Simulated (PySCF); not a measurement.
# Ways to converge the SCF of TeC, part 3 of 4

PySCF 2.14.0; each run moves one setting of the base script, with the edits that it forces.

## 5. Initial guess hcore

Run 3 changes initial guess: minao → hcore.

Input file input.py:

```python
from pyscf import gto, scf, mcscf, mrpt

mol = gto.M(
    atom='Te 0 0 0; C 0 0 2.03',
    basis='x2c-svpall',
    charge=0,
    spin=0,
    verbose=4,
)
mf = scf.ROHF(mol)
mf = mf.sfx2c1e()
mf.init_guess = 'hcore'
mf.kernel()
mc = mcscf.CASSCF(mf, 5, 6)
mc.kernel()
mc.analyze()
mrpt.NEVPT(mc).kernel()
mf.dip_moment()
print('orbital energies (hartree):', mf.mo_energy[..., max(0, mol.nelec[1]-3):mol.nelec[0]+3].round(4))
```

Started as:

```console
$ python input.py
```

Log:

```text
[... 22 set-up lines left out, the same as in an earlier log ...]
initial guess = hcore
[... 17 set-up lines left out, the same as in an earlier log ...]
Initial guess from hcore.
  HOMO = -22.726396797998  LUMO = -21.6874428840646  gap/eV = 28.27138
init E= -6817.92528248612
  HOMO = -0.0572203453858536  LUMO = -0.00950791217629694  gap/eV = 1.29832
cycle= 1 E= -6814.02605180768  delta_E=  3.9  |g|= 6.13  |ddm|= 16.1
  HOMO = -0.458020743435275  LUMO = -0.364559764994514  gap/eV = 2.54320
cycle= 2 E= -6819.89110151273  delta_E= -5.87  |g|= 2.71  |ddm|=   14
  HOMO = -0.412234075418649  LUMO = -0.0966253105212865  gap/eV = 8.58815
cycle= 3 E= -6822.59779880132  delta_E= -2.71  |g|= 3.25  |ddm|= 12.5
  HOMO = -0.273911631741447  LUMO = -0.0705942306076967  gap/eV = 5.53255
cycle= 4 E= -6825.84642677751  delta_E= -3.25  |g|= 2.18  |ddm|= 1.77
  HOMO = -0.368476986161415  LUMO = -0.0991255261328642  gap/eV = 7.32943
cycle= 5 E= -6827.17694503258  delta_E= -1.33  |g|= 1.43  |ddm|= 1.26
  HOMO = -0.307708434629198  LUMO = 0.0596352951394722  gap/eV = 9.99593
cycle= 6 E= -6827.94846788772  delta_E= -0.772  |g|= 0.206  |ddm|= 1.09
  HOMO = -0.360274187823328  LUMO = 0.00762230357798529  gap/eV = 10.01097
cycle= 7 E= -6827.97190316167  delta_E= -0.0234  |g|= 0.0511  |ddm|= 0.24
  HOMO = -0.358761201205842  LUMO = 0.0163964672408939  gap/eV = 10.20856
cycle= 8 E= -6827.97505739347  delta_E= -0.00315  |g|= 0.0626  |ddm|= 0.135
  HOMO = -0.356106690638424  LUMO = 0.0128487462976581  gap/eV = 10.03979
cycle= 9 E= -6827.97733719607  delta_E= -0.00228  |g|= 0.0213  |ddm|= 0.101
  HOMO = -0.357092120109689  LUMO = 0.0150116690268033  gap/eV = 10.12546
cycle= 10 E= -6827.97784727241  delta_E= -0.00051  |g|= 0.00378  |ddm|= 0.0735
  HOMO = -0.356581097921021  LUMO = 0.0153086230985549  gap/eV = 10.11963
cycle= 11 E= -6827.97787150573  delta_E= -2.42e-05  |g|= 0.000501  |ddm|= 0.0175
  HOMO = -0.356666209170875  LUMO = 0.0153148213924069  gap/eV = 10.12212
cycle= 12 E= -6827.97787164752  delta_E= -1.42e-07  |g|= 0.000152  |ddm|= 0.00114
  HOMO = -0.356666141515821  LUMO = 0.0153418566739786  gap/eV = 10.12285
cycle= 13 E= -6827.97787166001  delta_E= -1.25e-08  |g|= 1.8e-05  |ddm|= 0.000277
  HOMO = -0.356668386993748  LUMO = 0.0153407507717189  gap/eV = 10.12288
cycle= 14 E= -6827.97787166028  delta_E= -2.68e-10  |g|= 2.6e-06  |ddm|= 4.5e-05
  HOMO = -0.356668254399397  LUMO = 0.0153409852758268  gap/eV = 10.12289
Extra cycle  E= -6827.97787166028  delta_E= -5.46e-12  |g|= 1.87e-06  |ddm|= 6.6e-06
converged SCF energy = -6827.97787166028

******** <class 'pyscf.mcscf.mc1step.CASSCF'> ********
CAS (3e+3e, 5o), ncore = 26, nvir = 19
max_cycle_macro = 50
max_cycle_micro = 4
conv_tol = 1e-07
conv_tol_grad = None
orbital rotation max_stepsize = 0.02
orbital rotation threshold for CI restart = 0.01
augmented hessian ah_max_cycle = 30
augmented hessian ah_conv_tol = 1e-12
augmented hessian ah_linear dependence = 1e-14
augmented hessian ah_level shift = 1e-08
augmented hessian ah_start_tol = 2.5
augmented hessian ah_start_cycle = 3
augmented hessian ah_grad_trust_region = 3
kf_trust_region = 3
kf_interval = 4
ci_response_space = 4
ci_grad_trust_region = 3
with_dep4 0
natorb = False
canonicalization = True
sorting_mo_energy = False
ao2mo_level = 2
internal_rotation = False
******** <class 'pyscf.fci.direct_spin1.FCISolver'> ********
max. cycles = 50
conv_tol = 1e-08
davidson only = False
linear dependence = 1e-12
level shift = 0.001
max iter space = 12
nroots = 1
pspace_size = 400
spin = None
CASCI E = -6828.03386865947  S^2 = 0.0000000
Set conv_tol_grad to 0.000316228
macro iter   1 ( 21 JK    4 micro), CASSCF E = -6828.04563647229  dE = -1.17678128e-02  S^2 = 0.0000000
               |grad[o]|=0.0741  |grad[c]|=0.0268  |ddm|=0.0277  |maxRot[o]|=0.309
macro iter   2 ( 21 JK    4 micro), CASSCF E = -6828.05262554233  dE = -6.98907003e-03  S^2 = 0.0000000
               |grad[o]|=0.0535  |grad[c]|=0.0465  |ddm|=0.0258  |maxRot[o]|=0.159
macro iter   3 ( 20 JK    4 micro), CASSCF E = -6828.05554403077  dE = -2.91848845e-03  S^2 = 0.0000000
               |grad[o]|=0.0347  |grad[c]|=0.0375  |ddm|=0.0291  |maxRot[o]|=0.124
macro iter   4 ( 20 JK    4 micro), CASSCF E = -6828.05738507490  dE = -1.84104413e-03  S^2 = 0.0000000
               |grad[o]|=0.0274  |grad[c]|=0.0177  |ddm|=0.0119  |maxRot[o]|=0.178
macro iter   5 ( 14 JK    4 micro), CASSCF E = -6828.05767375488  dE = -2.88679976e-04  S^2 = 0.0000000
               |grad[o]|=0.0137  |grad[c]|=0.00768  |ddm|=0.00737  |maxRot[o]|=0.124
macro iter   6 ( 11 JK    4 micro), CASSCF E = -6828.05771373537  dE = -3.99804949e-05  S^2 = 0.0000000
               |grad[o]|=0.00522  |grad[c]|=0.000344  |ddm|=0.000894  |maxRot[o]|=0.0234
macro iter   7 (  6 JK    2 micro), CASSCF E = -6828.05771605936  dE = -2.32398634e-06  S^2 = 0.0000000
               |grad[o]|=0.000329  |grad[c]|=9.53e-05  |ddm|=0.00045  |maxRot[o]|=0.00785
macro iter   8 (  3 JK    1 micro), CASSCF E = -6828.05771611597  dE = -5.66114977e-08  S^2 = 0.0000000
               |grad[o]|=7.5e-05  |grad[c]|=9.9e-05  |ddm|=0.00011  |maxRot[o]|=0.00108
1-step CASSCF converged in   8 macro (116 JK  27 micro) steps
CASSCF canonicalization
Density matrix diagonal elements [1.95889835 1.87993914 1.87993914 0.14061168 0.14061168]
CASSCF energy = -6828.05771611597
CASCI E = -6828.05771611597  E(CI) = -7.51135721782794  S^2 = 0.0000000
Natural occ [1.95889835 1.88345164 1.88345164 0.13709918 0.13709918]
Natural orbital (expansion on meta-Lowdin AOs) in CAS space
               #1        #2        #3        #4        #5
0 Te 1s          0.00004   0.00000  -0.00000   0.00000   0.00000
0 Te 2s         -0.00006  -0.00000   0.00000  -0.00000  -0.00000
0 Te 3s          0.00005   0.00000  -0.00000  -0.00000  -0.00000
0 Te 4s         -0.00015  -0.00000   0.00000   0.00000   0.00000
0 Te 5s         -0.09258   0.00000  -0.00000   0.00000   0.00000
0 Te 6s          0.01487   0.00000  -0.00000  -0.00000  -0.00000
0 Te 2px         0.00000  -0.00001  -0.00001   0.00002  -0.00003
0 Te 2py         0.00000  -0.00001   0.00001  -0.00003  -0.00002
0 Te 2pz        -0.00010  -0.00000   0.00000  -0.00000  -0.00000
0 Te 3px        -0.00000   0.00005   0.00004  -0.00015   0.00021
0 Te 3py        -0.00000   0.00004  -0.00005   0.00021   0.00015
0 Te 3pz         0.00069   0.00000  -0.00000   0.00000   0.00000
0 Te 4px         0.00000  -0.00047  -0.00036   0.00058  -0.00083
0 Te 4py         0.00000  -0.00036   0.00047  -0.00083  -0.00058
0 Te 4pz        -0.00154  -0.00000   0.00000  -0.00000  -0.00000
0 Te 5px        -0.00000   0.67550   0.51749   0.29911  -0.42903
0 Te 5py        -0.00000   0.51749  -0.67550  -0.42903  -0.29911
0 Te 5pz         0.07504  -0.00000   0.00000  -0.00000  -0.00000
0 Te 6px         0.00000  -0.01081  -0.00828  -0.02040   0.02926
0 Te 6py         0.00000  -0.00828   0.01081   0.02926   0.02040
0 Te 6pz        -0.00287   0.00000  -0.00000   0.00000   0.00000
0 Te 3dxy        0.00000   0.00000  -0.00000  -0.00000  -0.00000
0 Te 3dyz        0.00000  -0.00017   0.00023  -0.00047  -0.00033
0 Te 3dz^2      -0.00068  -0.00000   0.00000  -0.00000  -0.00000
0 Te 3dxz        0.00000  -0.00023  -0.00017   0.00033  -0.00047
0 Te 3dx2-y2    -0.00000   0.00000   0.00000   0.00000  -0.00000
0 Te 4dxy       -0.00000  -0.00000   0.00000   0.00000   0.00000
0 Te 4dyz        0.00000  -0.00150   0.00196  -0.00439  -0.00306
0 Te 4dz^2       0.00262  -0.00000   0.00000  -0.00000  -0.00000
0 Te 4dxz        0.00000  -0.00196  -0.00150   0.00306  -0.00439
0 Te 4dx2-y2     0.00000  -0.00000  -0.00000  -0.00000   0.00000
0 Te 5dxy        0.00000   0.00000  -0.00000   0.00000   0.00000
0 Te 5dyz       -0.00000   0.02932  -0.03828   0.02608   0.01818
0 Te 5dz^2       0.01073  -0.00000   0.00000  -0.00000  -0.00000
0 Te 5dxz       -0.00000   0.03828   0.02932  -0.01818   0.02608
0 Te 5dx2-y2    -0.00000   0.00000   0.00000  -0.00000   0.00000
1 C 1s           0.01590   0.00000  -0.00000  -0.00000  -0.00000
1 C 2s           0.90799   0.00000  -0.00000   0.00000   0.00000
1 C 3s           0.04975   0.00000  -0.00000  -0.00000  -0.00000
1 C 2px         -0.00000   0.41406   0.31720  -0.48667   0.69806
1 C 2py         -0.00000   0.31720  -0.41406   0.69806   0.48667
1 C 2pz          0.39729   0.00000  -0.00000   0.00000   0.00000
1 C 3px         -0.00000   0.02058   0.01576  -0.00141   0.00203
1 C 3py         -0.00000   0.01576  -0.02058   0.00203   0.00141
1 C 3pz          0.01806   0.00000  -0.00000  -0.00000  -0.00000
1 C 3dxy         0.00000   0.00000  -0.00000   0.00000   0.00000
1 C 3dyz         0.00000  -0.01551   0.02025  -0.00199  -0.00139
1 C 3dz^2       -0.01031  -0.00000   0.00000  -0.00000  -0.00000
1 C 3dxz         0.00000  -0.02025  -0.01551   0.00139  -0.00199
1 C 3dx2-y2     -0.00000   0.00000   0.00000  -0.00000   0.00000
<mo_coeff-mcscf|mo_coeff-hf>  1      1        1.00000000
<mo_coeff-mcscf|mo_coeff-hf>  2      2        1.00000000
<mo_coeff-mcscf|mo_coeff-hf>  3      4        0.99874762
<mo_coeff-mcscf|mo_coeff-hf>  4      5        0.99874762
<mo_coeff-mcscf|mo_coeff-hf>  5      3        1.00000000
<mo_coeff-mcscf|mo_coeff-hf>  6      6        1.00000000
<mo_coeff-mcscf|mo_coeff-hf>  7      8        0.99993466
<mo_coeff-mcscf|mo_coeff-hf>  8      9        0.99993466
<mo_coeff-mcscf|mo_coeff-hf>  9      7        1.00000000
<mo_coeff-mcscf|mo_coeff-hf>  10     13       0.99997660
<mo_coeff-mcscf|mo_coeff-hf>  11     14       0.99997660
<mo_coeff-mcscf|mo_coeff-hf>  12     11       0.99997135
<mo_coeff-mcscf|mo_coeff-hf>  13     12       0.99997135
<mo_coeff-mcscf|mo_coeff-hf>  14     10       1.00000000
<mo_coeff-mcscf|mo_coeff-hf>  15     15       0.99992063
<mo_coeff-mcscf|mo_coeff-hf>  16     16       0.99999980
<mo_coeff-mcscf|mo_coeff-hf>  17     17       0.99999978
<mo_coeff-mcscf|mo_coeff-hf>  18     18       0.99981681
<mo_coeff-mcscf|mo_coeff-hf>  19     19       0.99981681
<mo_coeff-mcscf|mo_coeff-hf>  20     20       0.99993721
<mo_coeff-mcscf|mo_coeff-hf>  21     21       0.99942942
<mo_coeff-mcscf|mo_coeff-hf>  22     22       0.99942942
<mo_coeff-mcscf|mo_coeff-hf>  23     23       0.99983840
<mo_coeff-mcscf|mo_coeff-hf>  24     24       0.99983840
<mo_coeff-mcscf|mo_coeff-hf>  25     25       0.88417078
<mo_coeff-mcscf|mo_coeff-hf>  25     26       0.45524448
<mo_coeff-mcscf|mo_coeff-hf>  26     26       0.50050695
<mo_coeff-mcscf|mo_coeff-hf>  26     27       0.84858649
<mo_coeff-mcscf|mo_coeff-hf>  27     25       0.43919142
<mo_coeff-mcscf|mo_coeff-hf>  27     26      -0.73620523
<mo_coeff-mcscf|mo_coeff-hf>  27     27       0.51319911
<mo_coeff-mcscf|mo_coeff-hf>  28     28       0.99977463
<mo_coeff-mcscf|mo_coeff-hf>  29     29       0.99977463
<mo_coeff-mcscf|mo_coeff-hf>  30     30       0.97588969
<mo_coeff-mcscf|mo_coeff-hf>  31     31       0.97588969
<mo_coeff-mcscf|mo_coeff-hf>  32     32       0.99692175
<mo_coeff-mcscf|mo_coeff-hf>  33     33       0.99957375
<mo_coeff-mcscf|mo_coeff-hf>  34     34       0.99999795
<mo_coeff-mcscf|mo_coeff-hf>  35     35       0.99999795
<mo_coeff-mcscf|mo_coeff-hf>  36     36       0.98619256
<mo_coeff-mcscf|mo_coeff-hf>  37     37       0.98619256
<mo_coeff-mcscf|mo_coeff-hf>  38     38       0.99755831
<mo_coeff-mcscf|mo_coeff-hf>  39     39       0.99693742
<mo_coeff-mcscf|mo_coeff-hf>  40     40       0.99191897
<mo_coeff-mcscf|mo_coeff-hf>  41     41       0.99191897
<mo_coeff-mcscf|mo_coeff-hf>  42     42       0.96510953
<mo_coeff-mcscf|mo_coeff-hf>  43     43       0.96510953
<mo_coeff-mcscf|mo_coeff-hf>  44     44       0.99428629
<mo_coeff-mcscf|mo_coeff-hf>  45     45       0.99485143
<mo_coeff-mcscf|mo_coeff-hf>  46     46       0.99999839
<mo_coeff-mcscf|mo_coeff-hf>  47     47       0.99999839
<mo_coeff-mcscf|mo_coeff-hf>  48     48       0.99989619
<mo_coeff-mcscf|mo_coeff-hf>  49     49       0.99989619
<mo_coeff-mcscf|mo_coeff-hf>  50     50       0.99996969
** Largest CI components **
  [alpha occ-orbitals] [beta occ-orbitals]            CI coefficient
  [0 1 2]              [0 1 2]                         0.921488078602
  [0 1 3]              [0 1 3]                        -0.117158118814
  [0 2 4]              [0 2 4]                        -0.117158118766
 ** Mulliken pop on meta-lowdin orthogonal AOs  **
 ** Mulliken pop  **
pop of  0 Te 1s           2.00000
pop of  0 Te 2s           2.00000
pop of  0 Te 3s           2.00000
pop of  0 Te 4s           2.00000
pop of  0 Te 5s           1.85282
pop of  0 Te 6s           0.00579
pop of  0 Te 2px          2.00000
pop of  0 Te 2py          2.00000
pop of  0 Te 2pz          2.00000
pop of  0 Te 3px          2.00000
pop of  0 Te 3py          2.00000
pop of  0 Te 3pz          2.00000
pop of  0 Te 4px          2.00000
pop of  0 Te 4py          2.00000
pop of  0 Te 4pz          2.00000
pop of  0 Te 5px          1.40131
pop of  0 Te 5py          1.40131
pop of  0 Te 5pz          1.10952
pop of  0 Te 6px          0.00053
pop of  0 Te 6py          0.00053
pop of  0 Te 6pz          0.00962
pop of  0 Te 3dxy         2.00000
pop of  0 Te 3dyz         2.00000
pop of  0 Te 3dz^2        1.99999
pop of  0 Te 3dxz         2.00000
pop of  0 Te 3dx2-y2      2.00000
pop of  0 Te 4dxy         1.99998
pop of  0 Te 4dyz         1.99990
pop of  0 Te 4dz^2        1.99951
pop of  0 Te 4dxz         1.99990
pop of  0 Te 4dx2-y2      1.99998
pop of  0 Te 5dxy         0.00002
pop of  0 Te 5dyz         0.00454
pop of  0 Te 5dz^2        0.00783
pop of  0 Te 5dxz         0.00454
pop of  0 Te 5dx2-y2      0.00002
pop of  1 C 1s            1.99998
pop of  1 C 2s            1.77791
pop of  1 C 3s            0.01274
pop of  1 C 2px           0.61176
pop of  1 C 2py           0.61176
pop of  1 C 2pz           1.17729
pop of  1 C 3px           0.00127
pop of  1 C 3py           0.00127
pop of  1 C 3pz           0.00096
pop of  1 C 3dxy          0.00000
pop of  1 C 3dyz          0.00125
pop of  1 C 3dz^2         0.00495
pop of  1 C 3dxz          0.00125
pop of  1 C 3dx2-y2       0.00000
 ** Mulliken atomic charges  **
charge of    0Te =      0.20238
charge of    1C =     -0.20238
Mulliken spin population analysis on meta-Lowdin AOs:
 ** Mulliken pop on meta-lowdin orthogonal AOs  **
 ** Mulliken pop  **
pop of  0 Te 1s           0.00000
pop of  0 Te 2s           0.00000
pop of  0 Te 3s          -0.00000
pop of  0 Te 4s           0.00000
pop of  0 Te 5s           0.00000
pop of  0 Te 6s          -0.00000
pop of  0 Te 2px          0.00000
pop of  0 Te 2py         -0.00000
pop of  0 Te 2pz          0.00000
pop of  0 Te 3px          0.00000
pop of  0 Te 3py         -0.00000
pop of  0 Te 3pz         -0.00000
pop of  0 Te 4px          0.00000
pop of  0 Te 4py         -0.00000
pop of  0 Te 4pz         -0.00000
pop of  0 Te 5px         -0.00000
pop of  0 Te 5py          0.00000
pop of  0 Te 5pz          0.00000
pop of  0 Te 6px         -0.00000
pop of  0 Te 6py          0.00000
pop of  0 Te 6pz          0.00000
pop of  0 Te 3dxy        -0.00000
pop of  0 Te 3dyz         0.00000
pop of  0 Te 3dz^2       -0.00000
pop of  0 Te 3dxz         0.00000
pop of  0 Te 3dx2-y2      0.00000
pop of  0 Te 4dxy        -0.00000
pop of  0 Te 4dyz         0.00000
pop of  0 Te 4dz^2       -0.00000
pop of  0 Te 4dxz        -0.00000
pop of  0 Te 4dx2-y2     -0.00000
pop of  0 Te 5dxy        -0.00000
pop of  0 Te 5dyz        -0.00000
pop of  0 Te 5dz^2       -0.00000
pop of  0 Te 5dxz        -0.00000
pop of  0 Te 5dx2-y2      0.00000
pop of  1 C 1s           -0.00000
pop of  1 C 2s           -0.00000
pop of  1 C 3s            0.00000
pop of  1 C 2px          -0.00000
pop of  1 C 2py          -0.00000
pop of  1 C 2pz          -0.00000
pop of  1 C 3px           0.00000
pop of  1 C 3py           0.00000
pop of  1 C 3pz          -0.00000
pop of  1 C 3dxy         -0.00000
pop of  1 C 3dyz         -0.00000
pop of  1 C 3dz^2         0.00000
pop of  1 C 3dxz         -0.00000
pop of  1 C 3dx2-y2      -0.00000
 ** Mulliken atomic charges  **
charge of    0Te =     52.00000
charge of    1C =      6.00000
spop of 0 Te 1s         0.00000
spop of 0 Te 2s         0.00000
spop of 0 Te 3s        -0.00000
spop of 0 Te 4s         0.00000
spop of 0 Te 5s         0.00000
spop of 0 Te 6s        -0.00000
spop of 0 Te 2px        0.00000
spop of 0 Te 2py       -0.00000
spop of 0 Te 2pz        0.00000
spop of 0 Te 3px        0.00000
spop of 0 Te 3py       -0.00000
spop of 0 Te 3pz       -0.00000
spop of 0 Te 4px        0.00000
spop of 0 Te 4py       -0.00000
spop of 0 Te 4pz       -0.00000
spop of 0 Te 5px       -0.00000
spop of 0 Te 5py        0.00000
spop of 0 Te 5pz        0.00000
spop of 0 Te 6px       -0.00000
spop of 0 Te 6py        0.00000
spop of 0 Te 6pz        0.00000
spop of 0 Te 3dxy      -0.00000
spop of 0 Te 3dyz       0.00000
spop of 0 Te 3dz^2     -0.00000
spop of 0 Te 3dxz       0.00000
spop of 0 Te 3dx2-y2    0.00000
spop of 0 Te 4dxy      -0.00000
spop of 0 Te 4dyz       0.00000
spop of 0 Te 4dz^2     -0.00000
spop of 0 Te 4dxz      -0.00000
spop of 0 Te 4dx2-y2   -0.00000
spop of 0 Te 5dxy      -0.00000
spop of 0 Te 5dyz      -0.00000
spop of 0 Te 5dz^2     -0.00000
spop of 0 Te 5dxz      -0.00000
spop of 0 Te 5dx2-y2    0.00000
spop of 1 C 1s         -0.00000
spop of 1 C 2s         -0.00000
spop of 1 C 3s          0.00000
spop of 1 C 2px        -0.00000
spop of 1 C 2py        -0.00000
spop of 1 C 2pz        -0.00000
spop of 1 C 3px         0.00000
spop of 1 C 3py         0.00000
spop of 1 C 3pz        -0.00000
spop of 1 C 3dxy       -0.00000
spop of 1 C 3dyz       -0.00000
spop of 1 C 3dz^2       0.00000
spop of 1 C 3dxz       -0.00000
spop of 1 C 3dx2-y2    -0.00000
Mulliken atomic spins:
spin of  0Te =      0.00000
spin of  1C =      0.00000

******** <class 'pyscf.mrpt.nevpt2.NEVPT'> ********
NEVPT2 (3e+3e, 5o), ncore = 26, nvir = 19
root = 0
Natural occ [1.95889835 1.88345164 1.88345164 0.13709918 0.13709918]
Natural orbital (expansion on meta-Lowdin AOs) in CAS space
               #1        #2        #3        #4        #5
0 Te 1s          0.00004   0.00000  -0.00000   0.00000   0.00000
0 Te 2s         -0.00006  -0.00000   0.00000  -0.00000  -0.00000
0 Te 3s          0.00005   0.00000  -0.00000  -0.00000  -0.00000
0 Te 4s         -0.00015  -0.00000   0.00000   0.00000   0.00000
0 Te 5s         -0.09258   0.00000  -0.00000   0.00000   0.00000
0 Te 6s          0.01487   0.00000  -0.00000  -0.00000  -0.00000
0 Te 2px         0.00000  -0.00001  -0.00001   0.00002  -0.00003
0 Te 2py         0.00000  -0.00001   0.00001  -0.00003  -0.00002
0 Te 2pz        -0.00010  -0.00000   0.00000  -0.00000  -0.00000
0 Te 3px        -0.00000   0.00005   0.00004  -0.00015   0.00021
0 Te 3py        -0.00000   0.00004  -0.00005   0.00021   0.00015
0 Te 3pz         0.00069   0.00000  -0.00000   0.00000   0.00000
0 Te 4px         0.00000  -0.00047  -0.00036   0.00058  -0.00083
0 Te 4py         0.00000  -0.00036   0.00047  -0.00083  -0.00058
0 Te 4pz        -0.00154  -0.00000   0.00000  -0.00000  -0.00000
0 Te 5px        -0.00000   0.67550   0.51749   0.29911  -0.42903
0 Te 5py        -0.00000   0.51749  -0.67550  -0.42903  -0.29911
0 Te 5pz         0.07504  -0.00000   0.00000  -0.00000  -0.00000
0 Te 6px         0.00000  -0.01081  -0.00828  -0.02040   0.02926
0 Te 6py         0.00000  -0.00828   0.01081   0.02926   0.02040
0 Te 6pz        -0.00287   0.00000  -0.00000   0.00000   0.00000
0 Te 3dxy        0.00000   0.00000  -0.00000  -0.00000  -0.00000
0 Te 3dyz        0.00000  -0.00017   0.00023  -0.00047  -0.00033
0 Te 3dz^2      -0.00068  -0.00000   0.00000  -0.00000  -0.00000
0 Te 3dxz        0.00000  -0.00023  -0.00017   0.00033  -0.00047
0 Te 3dx2-y2    -0.00000   0.00000   0.00000   0.00000  -0.00000
0 Te 4dxy       -0.00000  -0.00000   0.00000   0.00000   0.00000
0 Te 4dyz        0.00000  -0.00150   0.00196  -0.00439  -0.00306
0 Te 4dz^2       0.00262  -0.00000   0.00000  -0.00000  -0.00000
0 Te 4dxz        0.00000  -0.00196  -0.00150   0.00306  -0.00439
0 Te 4dx2-y2     0.00000  -0.00000  -0.00000  -0.00000   0.00000
0 Te 5dxy        0.00000   0.00000  -0.00000   0.00000   0.00000
0 Te 5dyz       -0.00000   0.02932  -0.03828   0.02608   0.01818
0 Te 5dz^2       0.01073  -0.00000   0.00000  -0.00000  -0.00000
0 Te 5dxz       -0.00000   0.03828   0.02932  -0.01818   0.02608
0 Te 5dx2-y2    -0.00000   0.00000   0.00000  -0.00000   0.00000
1 C 1s           0.01590   0.00000  -0.00000  -0.00000  -0.00000
1 C 2s           0.90799   0.00000  -0.00000   0.00000   0.00000
1 C 3s           0.04975   0.00000  -0.00000  -0.00000  -0.00000
1 C 2px         -0.00000   0.41406   0.31720  -0.48667   0.69806
1 C 2py         -0.00000   0.31720  -0.41406   0.69806   0.48667
1 C 2pz          0.39729   0.00000  -0.00000   0.00000   0.00000
1 C 3px         -0.00000   0.02058   0.01576  -0.00141   0.00203
1 C 3py         -0.00000   0.01576  -0.02058   0.00203   0.00141
1 C 3pz          0.01806   0.00000  -0.00000  -0.00000  -0.00000
1 C 3dxy         0.00000   0.00000  -0.00000   0.00000   0.00000
1 C 3dyz         0.00000  -0.01551   0.02025  -0.00199  -0.00139
1 C 3dz^2       -0.01031  -0.00000   0.00000  -0.00000  -0.00000
1 C 3dxz         0.00000  -0.02025  -0.01551   0.00139  -0.00199
1 C 3dx2-y2     -0.00000   0.00000   0.00000  -0.00000   0.00000
<CAS-nat-orb|mo-hf>  27     25       0.43919142
<CAS-nat-orb|mo-hf>  27     26      -0.73620523
<CAS-nat-orb|mo-hf>  27     27       0.51319911
<CAS-nat-orb|mo-hf>  28     28       0.84235231
<CAS-nat-orb|mo-hf>  28     29       0.53645174
<CAS-nat-orb|mo-hf>  29     28      -0.53645174
<CAS-nat-orb|mo-hf>  29     29       0.84235231
<CAS-nat-orb|mo-hf>  30     30       0.97392628
<CAS-nat-orb|mo-hf>  31     31       0.97392628
Sr    (-1)',   E = -0.02400729625942
Si    (+1)',   E = -0.00013596325514
Sijrs (0)  ,   E = -0.04147851691562
Sijr  (+1) ,   E = -0.00625513099703
Srsi  (-1) ,   E = -0.04230778909943
Srs   (-2) ,   E = -0.02752655337402
Sij   (+2) ,   E = -0.00057654291341
Sir   (0)' ,   E = -0.04175640707983
Nevpt2 Energy = -0.184044199893903
Dipole moment(X, Y, Z, Debye): -0.00000, -0.00000, -1.62087
orbital energies (hartree): [-0.4211 -0.3567 -0.3567  0.0153  0.0153  0.1441]
```

Run time: 3.7 s. Hardware: 1 thread, shared host.

This run: E(SCF) = -6827.977872 Eh (no change), 14 cycles, E(CAS) − E(SCF) = -0.07984 Eh, NEVPT2 = -0.18404 Eh, μ = 1.62 D (of the SCF density).

Natural occupations of the active orbitals: 1.96, 1.88, 1.88, 0.14, 0.14. 4 lie more than 0.1 from a whole number, so several configurations matter.

(Continued in part 4 of 4.)
